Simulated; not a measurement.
# C4H11FSi: molecular dynamics, part 3 of 3

Aim: follow the molecule's vibrations and see whether its bonds hold. The start is relaxed first. Runs: 100 steps of 0.5 fs under a Nosé-Hoover thermostat at 500 K; 100 steps of 0.25 fs at constant energy, with velocities drawn for 300 K; 100 steps of 0.5 fs at constant energy, with velocities drawn for 300 K. SMILES of the start: FCCCC[SiH3].

RKS PBE0-D4/STO-3G.

## 14. Frames from the trajectory

Extended XYZ, with forces in eV/Å:

```xyz
17
time_fs=8.5 T=149 dE=0.2961
F     1.034   -2.784    0.124    0.131    0.616    0.042
C     1.828   -1.636   -0.097    1.091   -1.092    0.923
C     1.089   -0.296    0.112    0.639    0.316    1.324
C    -0.094   -0.177   -0.841   -1.676   -0.484    0.535
C    -0.928    1.140   -0.638    2.475   -0.184    1.976
Si   -1.823    1.218    1.048   -1.109   -1.416   -1.378
H     2.756   -1.682    0.594   -1.152    0.129   -0.961
H     2.175   -1.648   -1.149    0.321   -0.073   -0.198
H     1.843    0.495   -0.116   -0.559   -0.243    0.316
H     0.784   -0.208    1.193    0.190    0.066   -1.008
H     0.302   -0.262   -1.852    0.060    0.348   -0.597
H    -0.771   -1.076   -0.727    0.645    0.875    0.105
H    -1.564    1.197   -1.475   -1.598    0.468   -1.331
H    -0.209    1.993   -0.681   -0.528   -0.442   -0.223
H    -0.938    1.369    2.154    0.381    0.118    0.291
H    -2.803    2.283    1.043    0.170   -0.009    0.052
H    -2.552   -0.076    1.170    0.519    1.009    0.130
17
time_fs=16.5 T=93 dE=0.4072
F     1.031   -2.783    0.146   -0.366   -0.007    0.171
C     1.807   -1.662   -0.109    2.382    0.670    1.415
C     1.117   -0.282    0.102   -0.606    1.129    0.680
C    -0.109   -0.163   -0.849   -1.005   -0.778    1.496
C    -0.891    1.144   -0.632    1.730    1.587    2.625
Si   -1.834    1.197    1.040    1.304    0.625   -0.395
H     2.771   -1.654    0.545   -1.412   -0.274   -0.717
H     2.186   -1.677   -1.143   -0.007   -0.114   -0.615
H     1.833    0.544   -0.148   -0.251   -0.785    0.117
H     0.798   -0.081    1.176    0.394   -0.678   -1.270
H     0.251   -0.161   -1.867    0.191   -0.516   -0.891
H    -0.775   -1.065   -0.635    0.836    1.161   -0.733
H    -1.599    1.333   -1.375   -1.788   -0.165   -2.044
H    -0.187    2.029   -0.743   -0.654   -1.162    0.496
H    -0.933    1.362    2.176   -0.223   -0.012   -0.351
H    -2.807    2.256    1.083   -0.030    0.127   -0.115
H    -2.501   -0.036    1.186   -0.494   -0.807    0.131
17
time_fs=25.0 T=188 dE=0.2206
F     1.017   -2.778    0.175   -0.142    0.499   -0.029
C     1.835   -1.667   -0.120   -0.388   -0.288    0.770
C     1.123   -0.263    0.070    0.252   -1.194    0.645
C    -0.120   -0.135   -0.844   -0.717   -1.205    0.569
C    -0.888    1.181   -0.587    1.152    0.225    0.134
Si   -1.833    1.175    1.020    0.482    0.660    0.919
H     2.735   -1.740    0.554   -0.177    0.372   -0.490
H     2.143   -1.743   -1.176    0.431    0.059   -0.344
H     1.894    0.490   -0.181   -0.394    0.075    0.192
H     0.826   -0.169    1.149    0.298    0.153   -0.887
H     0.171   -0.234   -1.886    0.499    0.432   -0.637
H    -0.796   -1.030   -0.716    0.596    0.870    0.406
H    -1.640    1.261   -1.357   -0.236    0.519   -0.842
H    -0.132    2.022   -0.655   -1.290   -0.745   -0.009
H    -0.934    1.369    2.144   -0.143   -0.056   -0.172
H    -2.787    2.258    1.056   -0.026   -0.045   -0.108
H    -2.517   -0.063    1.226   -0.196   -0.334   -0.116
17
time_fs=33.5 T=176 dE=0.2436
F     0.999   -2.757    0.203    0.370    0.411   -0.063
C     1.847   -1.679   -0.128   -0.949   -0.082   -1.113
C     1.139   -0.303    0.034   -0.397    0.103    0.664
C    -0.121   -0.121   -0.841    0.362    0.319    0.504
C    -0.899    1.195   -0.562    0.539    0.866   -2.051
Si   -1.828    1.161    1.016   -1.766   -0.693    0.358
H     2.750   -1.670    0.470    0.893   -0.146    1.032
H     2.215   -1.774   -1.177   -0.274   -0.102   -0.106
H     1.838    0.504   -0.169    0.550    0.246   -0.326
H     0.874   -0.181    1.091   -0.175   -0.114    0.178
H     0.211   -0.134   -1.886   -0.269   -0.331   -0.232
H    -0.804   -0.954   -0.610    0.095   -0.188   -0.559
H    -1.550    1.359   -1.463    0.112   -0.243    1.063
H    -0.249    2.107   -0.573   -0.032   -0.960    0.081
H    -0.941    1.359    2.111    0.299    0.028    0.476
H    -2.788    2.244    0.976    0.035   -0.106    0.196
H    -2.560   -0.128    1.181    0.608    0.990   -0.103
17
time_fs=41.5 T=130 dE=0.3346
F     0.992   -2.724    0.227   -0.141   -0.468    0.042
C     1.855   -1.698   -0.150   -1.350    0.144   -1.528
C     1.153   -0.322    0.027   -0.553    0.002   -1.308
C    -0.111   -0.105   -0.835    0.579    0.161   -2.150
C    -0.883    1.208   -0.587   -1.948   -0.215   -0.426
Si   -1.841    1.149    1.025    0.360    0.589   -0.016
H     2.713   -1.667    0.496    1.531   -0.200    0.819
H     2.197   -1.846   -1.222   -0.175    0.203    0.748
H     1.858    0.451   -0.224    0.779    0.754    0.004
H     0.876   -0.224    1.054   -0.179    0.193    1.409
H     0.151   -0.148   -1.923    0.288    0.125    0.714
H    -0.760   -0.948   -0.719   -0.929   -1.029    0.476
H    -1.646    1.439   -1.430    1.758   -0.569    1.384
H    -0.189    2.024   -0.501    0.588    0.815   -0.394
H    -0.942    1.329    2.148   -0.193   -0.059   -0.090
H    -2.808    2.213    1.003   -0.114    0.114    0.171
H    -2.520   -0.093    1.131   -0.302   -0.559    0.145
17
time_fs=50.0 T=147 dE=0.3010
F     0.979   -2.704    0.253   -0.314   -0.553   -0.082
C     1.852   -1.706   -0.168   -0.048    0.112   -0.681
C     1.161   -0.303    0.017    0.384   -0.859   -1.117
C    -0.113   -0.120   -0.880    2.023    1.343   -0.555
C    -0.859    1.222   -0.571   -2.352   -1.752   -1.842
Si   -1.857    1.143    1.033    0.831    0.783    0.339
H     2.775   -1.764    0.454    0.114    0.294   -0.018
H     2.176   -1.873   -1.249   -0.394    0.229    0.796
H     1.934    0.435   -0.190    0.018    0.587   -0.286
H     0.932   -0.228    1.062   -0.535    0.213    1.146
H     0.264   -0.137   -1.947   -0.681    0.044    0.987
H    -0.763   -0.956   -0.730   -0.803   -1.140    0.070
H    -1.569    1.416   -1.460    1.058   -0.303    1.615
H    -0.135    1.987   -0.617    1.167    1.642    0.269
H    -0.992    1.272    2.204   -0.186   -0.030   -0.411
H    -2.848    2.191    1.122    0.056   -0.011   -0.160
H    -2.510   -0.112    1.129   -0.337   -0.600   -0.069
```

Reading of run 3. The temperature starts at 300 K and averages 157 K in the second half, where it ranges from 103 to 227 K; a mean near half the start is what vibrations about a minimum give, since they share energy equally between motion and strain. The total energy strays from its start by at most 0.45 meV/atom, 2.5 % of the mean kinetic energy, fair for a step of 0.5 fs. No bond forms or breaks.

## 15. What came out

What follows sums up all 3 parts.

```
                                     quantity                                    value
                      relaxation of the start                  9 moves, 0.571 eV lower
                                run 1: length                      100 steps of 0.5 fs
      run 1: temperature, first and last step                            500 and 262 K
              run 1: temperature, second half            mean 264 K, from 158 to 345 K
         run 1: potential energy, second half  +29 meV/atom from this run's first step
run 1: largest change of the conserved energy                            0.46 meV/atom
                run 1: bonds formed or broken                                        0
                                run 2: length                     100 steps of 0.25 fs
      run 2: temperature, first and last step                            300 and 188 K
              run 2: temperature, second half            mean 160 K, from 107 to 200 K
         run 2: potential energy, second half  +16 meV/atom from this run's first step
    run 2: largest change of the total energy                            0.06 meV/atom
                run 2: bonds formed or broken                                        0
                                run 3: length                      100 steps of 0.5 fs
      run 3: temperature, first and last step                            300 and 147 K
              run 3: temperature, second half            mean 157 K, from 103 to 227 K
         run 3: potential energy, second half  +17 meV/atom from this run's first step
    run 3: largest change of the total energy                            0.45 meV/atom
                run 3: bonds formed or broken                                        0
```

What this shows: Mean temperatures of the second halves: 264 K, 160 K, 157 K. No bond formed or broke in any run. Averages from a run of 50 fs with 17 atoms are rough. The nuclei move classically, without zero-point motion, which matters most for hydrogen. The basis is very small, so the numbers are rough.

Wall time of the runs with 17 atoms in the input: PBE0-D4/STO-3G relaxation, 44 s; PBE0-D4/STO-3G dynamics (3 runs), 6.4 to 6.7 min each. They ran on one thread of Arm Neoverse V1. Launch command: `dft run input.yaml --threads 1 --pin off --max-ram 2048MiB --backend cpu --events-out ev --progress --plain --runs-dir out`. The times give a sense of scale, and aren't a controlled comparison. The hosts were shared, and the program was a development build.
